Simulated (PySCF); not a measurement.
# C2H5BF− (SMILES C=C[BH2-]F) at CASSCF(2,2)/cc-pVDZ (max memory mb 1860)

Aim: the vertical singlet–triplet gap of C2H5BF− at CASSCF(2,2)/cc-pVDZ (max memory mb 1860), from 2 runs. Input form: a Python script.

The results are computed with PySCF 2.14.0.

## (1) The molecule

C2H5BF− has 9 atoms, charge -1, and is taken as a singlet. As SMILES, `C=C[BH2-]F`. The coordinates come from a GFN2-xTB relaxation. This is one conformer, not always the lowest.

Bond lengths: C1–C2 1.324 Å, C2–B3 1.615 Å, B3–F4 1.447 Å, C1–H5 1.092 Å, C1–H6 1.081 Å, C2–H7 1.095 Å, B3–H8 1.227 Å, B3–H9 1.227 Å. Some angles: C1–C2–B3 128.0°, C2–B3–F4 111.6°, C1–C2–H7 116.8°, B3–C2–H7 115.2°, C2–C1–H5 124.3°, C2–C1–H6 120.8°, C2–B3–H8 109.6°, C2–B3–H9 109.8°, F4–B3–H8 107.8°, F4–B3–H9 107.9°.

## (2) The energy at CASSCF(2,2)/cc-pVDZ (max memory mb 1860)

Input file calc.py:

```python
# C=C[BH2-]F
import numpy
from pyscf import gto, scf, mp, mcscf

mol = gto.M(
    atom=[
    ('C', (-0.627950, 1.098250, 0.709690)),
    ('C', (0.382330, 0.392610, 0.226810)),
    ('B', (0.320900, -0.980850, -0.620420)),
    ('F', (-1.042780, -1.415910, -0.831150)),
    ('H', (-0.516280, 2.024360, 1.277880)),
    ('H', (-1.649070, 0.780750, 0.554500)),
    ('H', (1.389240, 0.778880, 0.417640)),
    ('H', (0.833040, -0.808530, -1.721500)),
    ('H', (0.910560, -1.869560, -0.013470)),
],
    max_memory=1860,
    verbose=3,
    charge=-1,
    basis='cc-pvdz',
)

mf = mol.RHF()
mf.conv_tol = 1e-10
mf.kernel()
if not mf.converged:
    mf = mf.newton().run(mf.mo_coeff, mf.mo_occ)

pt = mp.MP2(scf.addons.convert_to_uhf(mf)).run()
noons, natorbs = mcscf.addons.make_natural_orbitals(pt)
print('natural occupations', numpy.round(noons[:40], 4))
cas = mcscf.CASSCF(mf, 2, 2)
cas.fix_spin_(ss=0.0)
cas.natorb = True
cas.kernel(natorbs)
energy = cas.e_tot
print('E = %.10f Eh' % energy)
```

Started as:

```
OMP_NUM_THREADS=1 python calc.py
```

What it wrote:

```text
converged SCF energy = -202.802025044617
E(UMP2) = -203.376325083607  E_corr = -0.574300038989627
E(SCS-UMP2) = -203.370740864812  E_corr = -0.568715820194848
natural occupations [1.9999 1.9998 1.9998 1.9998 1.9897 1.9831 1.9784 1.9762 1.9756 1.9723
 1.9703 1.9687 1.968  1.9635 1.9591 1.9381 0.0452 0.0258 0.0223 0.0205
 0.0201 0.018  0.0173 0.0154 0.0142 0.0121 0.0111 0.0103 0.0102 0.0097
 0.0084 0.0078 0.0075 0.0061 0.0056 0.0056 0.0049 0.0043 0.0042 0.004 ]
CASSCF energy = -202.826513323803
CASCI E = -202.826513323803  E(CI) = -0.830030547148795  S^2 = 0.0000000
E = -202.8265133238 Eh
```

Wall time 5.4 s (1 thread of Arm Neoverse V1, shared host); peak memory 0.23 GiB.

## (3) The triplet

Input file input.py:

```python
import numpy
from pyscf import gto, scf, mp, mcscf

mol = gto.M(
    atom='''
C       -0.627950       1.098250       0.709690
C        0.382330       0.392610       0.226810
B        0.320900      -0.980850      -0.620420
F       -1.042780      -1.415910      -0.831150
H       -0.516280       2.024360       1.277880
H       -1.649070       0.780750       0.554500
H        1.389240       0.778880       0.417640
H        0.833040      -0.808530      -1.721500
H        0.910560      -1.869560      -0.013470
''',
    basis='cc-pvdz',
    max_memory=1860,
    verbose=4,
    charge=-1,
    spin=2,
)

mf = scf.ROHF(mol)
mf.conv_tol = 1e-10
mf.kernel()
if not mf.converged:
    mf = mf.newton().run(mf.mo_coeff, mf.mo_occ)

pt = mp.MP2(scf.addons.convert_to_uhf(mf)).run()
noons, natorbs = mcscf.addons.make_natural_orbitals(pt)
print('natural occupations', numpy.round(noons[:40], 4))
cas = mcscf.CASSCF(mf, 2, 2)
cas.fix_spin_(ss=2.0)
cas.natorb = True
cas.kernel(natorbs)
energy = cas.e_tot
print('Final energy', energy)
```

Started as:

```
OMP_NUM_THREADS=1 python input.py
```

What it wrote:

```text
PySCF version 2.14.0

[INPUT] num. atoms = 9
[INPUT] num. electrons = 32
[INPUT] charge = -1
[INPUT] spin (= nelec alpha-beta = 2S) = 2
[INPUT] symmetry False subgroup None
[INPUT] Mole.unit = angstrom
[INPUT] Symbol           X                Y                Z      unit          X                Y                Z       unit  Magmom
[INPUT]  1 C     -0.627950000000   1.098250000000   0.709690000000 AA   -1.186653519921   2.075391716304   1.341119733343 Bohr   0.0
[INPUT]  2 C      0.382330000000   0.392610000000   0.226810000000 AA    0.722498989205   0.741925373765   0.428608782313 Bohr   0.0
[INPUT]  3 B      0.320900000000  -0.980850000000  -0.620420000000 AA    0.606413113373  -1.853537869280  -1.172423882203 Bohr   0.0
[INPUT]  4 F     -1.042780000000  -1.415910000000  -0.831150000000 AA   -1.970568608174  -2.675682117033  -1.570645868432 Bohr   0.0
[INPUT]  5 H     -0.516280000000   2.024360000000   1.277880000000 AA   -0.975627803590   3.825485977525   2.414843220059 Bohr   0.0
[INPUT]  6 H     -1.649070000000   0.780750000000   0.554500000000 AA   -3.116290660237   1.475403671754   1.047853136071 Bohr   0.0
[INPUT]  7 H      1.389240000000   0.778880000000   0.417640000000 AA    2.625283121291   1.471869883901   0.789225218663 Bohr   0.0
[INPUT]  8 H      0.833040000000  -0.808530000000  -1.721500000000 AA    1.574217450808  -1.527900263495  -3.253163523439 Bohr   0.0
[INPUT]  9 H      0.910560000000  -1.869560000000  -0.013470000000 AA    1.720709019984  -3.532956373442  -0.025454610898 Bohr   0.0

nuclear repulsion = 103.096853702777
number of shells = 35
number of NR pGTOs = 139
number of NR cGTOs = 81
basis = cc-pvdz
ecp = {}

******** <class 'pyscf.scf.rohf.ROHF'> ********
method = ROHF
initial guess = minao
damping factor = 0
level_shift factor = 0
DIIS = <class 'pyscf.scf.diis.CDIIS'>
diis_start_cycle = 1
diis_space = 8
diis_damp = 0
SCF conv_tol = 1e-10
SCF conv_tol_grad = None
SCF max_cycles = 50
direct_scf = True
direct_scf_tol = 1e-13
num. doubly occ = 15  num. singly occ = 2
Set gradient conv threshold to 1e-05
init E= -203.035357967703
  HOMO = 0.0561225836032841  LUMO = 0.137772332229702  gap/eV = 2.22180
cycle= 1 E= -202.555855799571  delta_E= 0.48  |g|= 0.527  |ddm|= 2.08
  HOMO = 0.261562181600008  LUMO = 0.369351760382997  gap/eV = 2.93310
cycle= 2 E= -202.634641017528  delta_E= -0.0788  |g|= 0.306  |ddm|= 0.564
  HOMO = 0.234157321300902  LUMO = 0.361252063811961  gap/eV = 3.45842
cycle= 3 E= -202.654920266236  delta_E= -0.0203  |g|= 0.0544  |ddm|= 0.218
  HOMO = 0.238513560702066  LUMO = 0.360987927894811  gap/eV = 3.33270
cycle= 4 E= -202.657378915295  delta_E= -0.00246  |g|= 0.0144  |ddm|= 0.119
  HOMO = 0.240859522821795  LUMO = 0.361756566625874  gap/eV = 3.28978
cycle= 5 E= -202.657504029001  delta_E= -0.000125  |g|= 0.00509  |ddm|= 0.0288
  HOMO = 0.240753580475679  LUMO = 0.36237216244585  gap/eV = 3.30941
cycle= 6 E= -202.657537009174  delta_E= -3.3e-05  |g|= 0.00276  |ddm|= 0.0137
  HOMO = 0.240249416807638  LUMO = 0.362213184907485  gap/eV = 3.31880
cycle= 7 E= -202.657544692778  delta_E= -7.68e-06  |g|= 0.000608  |ddm|= 0.00505
  HOMO = 0.240464958045042  LUMO = 0.362266530927573  gap/eV = 3.31439
cycle= 8 E= -202.657544860828  delta_E= -1.68e-07  |g|= 0.000133  |ddm|= 0.000855
  HOMO = 0.24043096837927  LUMO = 0.362263633191255  gap/eV = 3.31524
cycle= 9 E= -202.657544876487  delta_E= -1.57e-08  |g|= 3.4e-05  |ddm|= 0.000307
  HOMO = 0.240436206412652  LUMO = 0.362265789788424  gap/eV = 3.31515
cycle= 10 E= -202.657544878063  delta_E= -1.58e-09  |g|= 1.28e-05  |ddm|= 8.75e-05
  HOMO = 0.240436389002395  LUMO = 0.362266369535105  gap/eV = 3.31516
cycle= 11 E= -202.65754487842  delta_E= -3.57e-10  |g|= 5.55e-06  |ddm|= 4.06e-05
  HOMO = 0.240435939787317  LUMO = 0.362266134989639  gap/eV = 3.31517
cycle= 12 E= -202.657544878513  delta_E= -9.29e-11  |g|= 2.04e-06  |ddm|= 2.33e-05
  HOMO = 0.24043609242637  LUMO = 0.362266143870259  gap/eV = 3.31516
Extra cycle  E= -202.657544878519  delta_E= -6.65e-12  |g|= 1.19e-06  |ddm|= 4.94e-06
converged SCF energy = -202.657544878519

******** <class 'pyscf.mp.ump2.UMP2'> ********
nocc = (np.int64(17), np.int64(15)), nmo = (81, 81)
E(UMP2) = -203.191957149095  E_corr = -0.534412270576237
E(SCS-UMP2) = -203.186608013557  E_corr = -0.52906313503726
E_corr(same-spin) = -0.129497988062567
E_corr(oppo-spin) = -0.40491428251367
natural occupations [1.9999 1.9998 1.9998 1.9998 1.9897 1.9826 1.9789 1.9763 1.9761 1.9745
 1.9707 1.97   1.969  1.9664 1.9621 0.9943 0.9886 0.0252 0.0221 0.0203
 0.0189 0.016  0.0155 0.0144 0.0131 0.0112 0.0109 0.0099 0.0089 0.0078
 0.0073 0.0073 0.0065 0.0065 0.0058 0.0056 0.0054 0.005  0.0047 0.0043]

******** <class 'pyscf.mcscf.mc1step.CASSCF'> ********
CAS (2e+0e, 2o), ncore = 15, nvir = 64
max_cycle_macro = 50
max_cycle_micro = 4
conv_tol = 1e-07
conv_tol_grad = None
orbital rotation max_stepsize = 0.02
orbital rotation threshold for CI restart = 0.01
augmented hessian ah_max_cycle = 30
augmented hessian ah_conv_tol = 1e-12
augmented hessian ah_linear dependence = 1e-14
augmented hessian ah_level shift = 1e-08
augmented hessian ah_start_tol = 2.5
augmented hessian ah_start_cycle = 3
augmented hessian ah_grad_trust_region = 3
kf_trust_region = 3
kf_interval = 4
ci_response_space = 4
ci_grad_trust_region = 3
with_dep4 0
natorb = True
canonicalization = True
sorting_mo_energy = False
ao2mo_level = 2
internal_rotation = False
******** <class 'pyscf.fci.addons.SpinPenaltyFCISolver'> ********
max. cycles = 50
conv_tol = 1e-08
davidson only = True
linear dependence = 1e-12
level shift = 0.001
max iter space = 12
nroots = 1
pspace_size = 400
spin = None
CASCI E = -202.657540090393  S^2 = 2.0000000
Set conv_tol_grad to 0.000316228
macro iter   1 (  9 JK    3 micro), CASSCF E = -202.657544878322  dE = -4.78792964e-06  S^2 = 2.0000000
               |grad[o]|=0.00238  |grad[c]|=4.78e-06  |ddm|=    0  |maxRot[o]|=0.00117
macro iter   2 (  1 JK    1 micro), CASSCF E = -202.657544878322  dE =  0.00000000e+00  S^2 = 2.0000000
               |grad[o]|=1.97e-05  |grad[c]|=1.33e-15  |ddm|=    0  |maxRot[o]|=    0
1-step CASSCF converged in   2 macro ( 10 JK   4 micro) steps
CASSCF canonicalization
Natural occ [1. 1.]
Natural orbital (expansion on meta-Lowdin AOs) in CAS space
               #1        #2
0 C 1s          -0.00001   0.00000
0 C 2s          -0.00159   0.00101
0 C 3s          -0.00038   0.00006
0 C 2px         -0.02543   0.02415
0 C 2py          0.37953  -0.35456
0 C 2pz         -0.61138   0.57117
0 C 3px         -0.00559   0.00026
0 C 3py          0.08329  -0.00377
0 C 3pz         -0.13432   0.00606
0 C 3dxy        -0.02119  -0.01014
0 C 3dyz        -0.01280  -0.00486
0 C 3dz^2       -0.02656  -0.01030
0 C 3dxz         0.03183   0.01552
0 C 3dx2-y2     -0.01235  -0.00448
1 C 1s           0.00000   0.00000
1 C 2s           0.00039  -0.00024
1 C 3s           0.00007   0.00004
1 C 2px          0.02552   0.02926
1 C 2py         -0.33373  -0.37651
1 C 2pz          0.54052   0.61131
1 C 3px          0.00556   0.00114
1 C 3py         -0.07222  -0.01464
1 C 3pz          0.11679   0.02381
1 C 3dxy        -0.01250   0.00651
1 C 3dyz         0.00034   0.00840
1 C 3dz^2       -0.00215   0.01579
1 C 3dxz         0.02015  -0.00903
1 C 3dx2-y2      0.00057   0.00829
2 B 1s          -0.00000   0.00000
2 B 2s           0.00030  -0.00025
2 B 3s           0.00004   0.00004
2 B 2px          0.00230  -0.00036
2 B 2py         -0.02580   0.01023
2 B 2pz          0.04207  -0.01805
2 B 3px          0.00014  -0.00020
2 B 3py         -0.00041   0.00302
2 B 3pz          0.00069  -0.00462
2 B 3dxy        -0.00514   0.00067
2 B 3dyz         0.01643   0.00565
2 B 3dz^2        0.02730   0.00998
2 B 3dxz         0.01094  -0.00011
2 B 3dx2-y2      0.01667   0.00581
3 F 1s           0.00000   0.00000
3 F 2s           0.00011   0.00010
3 F 3s           0.00005   0.00002
3 F 2px         -0.00001   0.00009
3 F 2py          0.00176   0.00066
3 F 2pz         -0.00261  -0.00022
3 F 3px         -0.00029   0.00004
3 F 3py          0.00426  -0.00057
3 F 3pz         -0.00684   0.00106
3 F 3dxy         0.00071   0.00075
3 F 3dyz         0.00041   0.00037
3 F 3dz^2        0.00086   0.00079
3 F 3dxz        -0.00108  -0.00115
3 F 3dx2-y2      0.00041   0.00037
4 H 1s           0.00009  -0.00087
4 H 2s          -0.00004  -0.00005
4 H 2px         -0.00155   0.00027
4 H 2py          0.02206  -0.00398
4 H 2pz         -0.03565   0.00647
5 H 1s           0.00128   0.00100
5 H 2s           0.00037   0.00015
5 H 2px         -0.00138   0.00026
5 H 2py          0.02074  -0.00325
5 H 2pz         -0.03322   0.00529
6 H 1s          -0.00104   0.00087
6 H 2s          -0.00019   0.00008
6 H 2px          0.00161   0.00057
6 H 2py         -0.02102  -0.00788
6 H 2pz          0.03412   0.01276
7 H 1s           0.10136   0.11851
7 H 2s           0.01946   0.01305
7 H 2px         -0.00503  -0.00214
7 H 2py         -0.00771  -0.00234
7 H 2pz         -0.00059   0.00208
8 H 1s          -0.10159  -0.11806
8 H 2s          -0.01959  -0.01302
8 H 2px          0.00531   0.00238
8 H 2py          0.00409  -0.00073
8 H 2pz          0.00627   0.00286
<CAS-nat-orb|mo-hf>  16     17       0.98795850
<CAS-nat-orb|mo-hf>  17     16       0.98795850
CASSCF energy = -202.657544878322
CASCI E = -202.657544878322  E(CI) = -0.628228984874113  S^2 = 2.0000000
Final energy -202.65754487832237
```

It took 4.5 s on 1 thread of Arm Neoverse V1, shared host; peak memory 0.23 GiB.

## (4) Summary of results


```
                                                      quantity          value
                                         singlet: total energy  -202.82651 Eh
                  singlet: HOMO energy (Hartree–Fock orbitals)       -4.14 eV
                  singlet: LUMO energy (Hartree–Fock orbitals)        9.99 eV
singlet: HOMO–LUMO gap (to an unbound level, set by the basis)       14.12 eV
                                         triplet: total energy  -202.65754 Eh
              vertical energy of the triplet above the singlet       4.598 eV
```

**Reading.** At this shape the triplet lies 4.60 eV (106 kcal/mol) above the singlet. For an anion a state so high probably lies above electron detachment. Mulliken charges (triplet) of the mean-field density run from -0.46 on F4 to +0.48 on B3. 
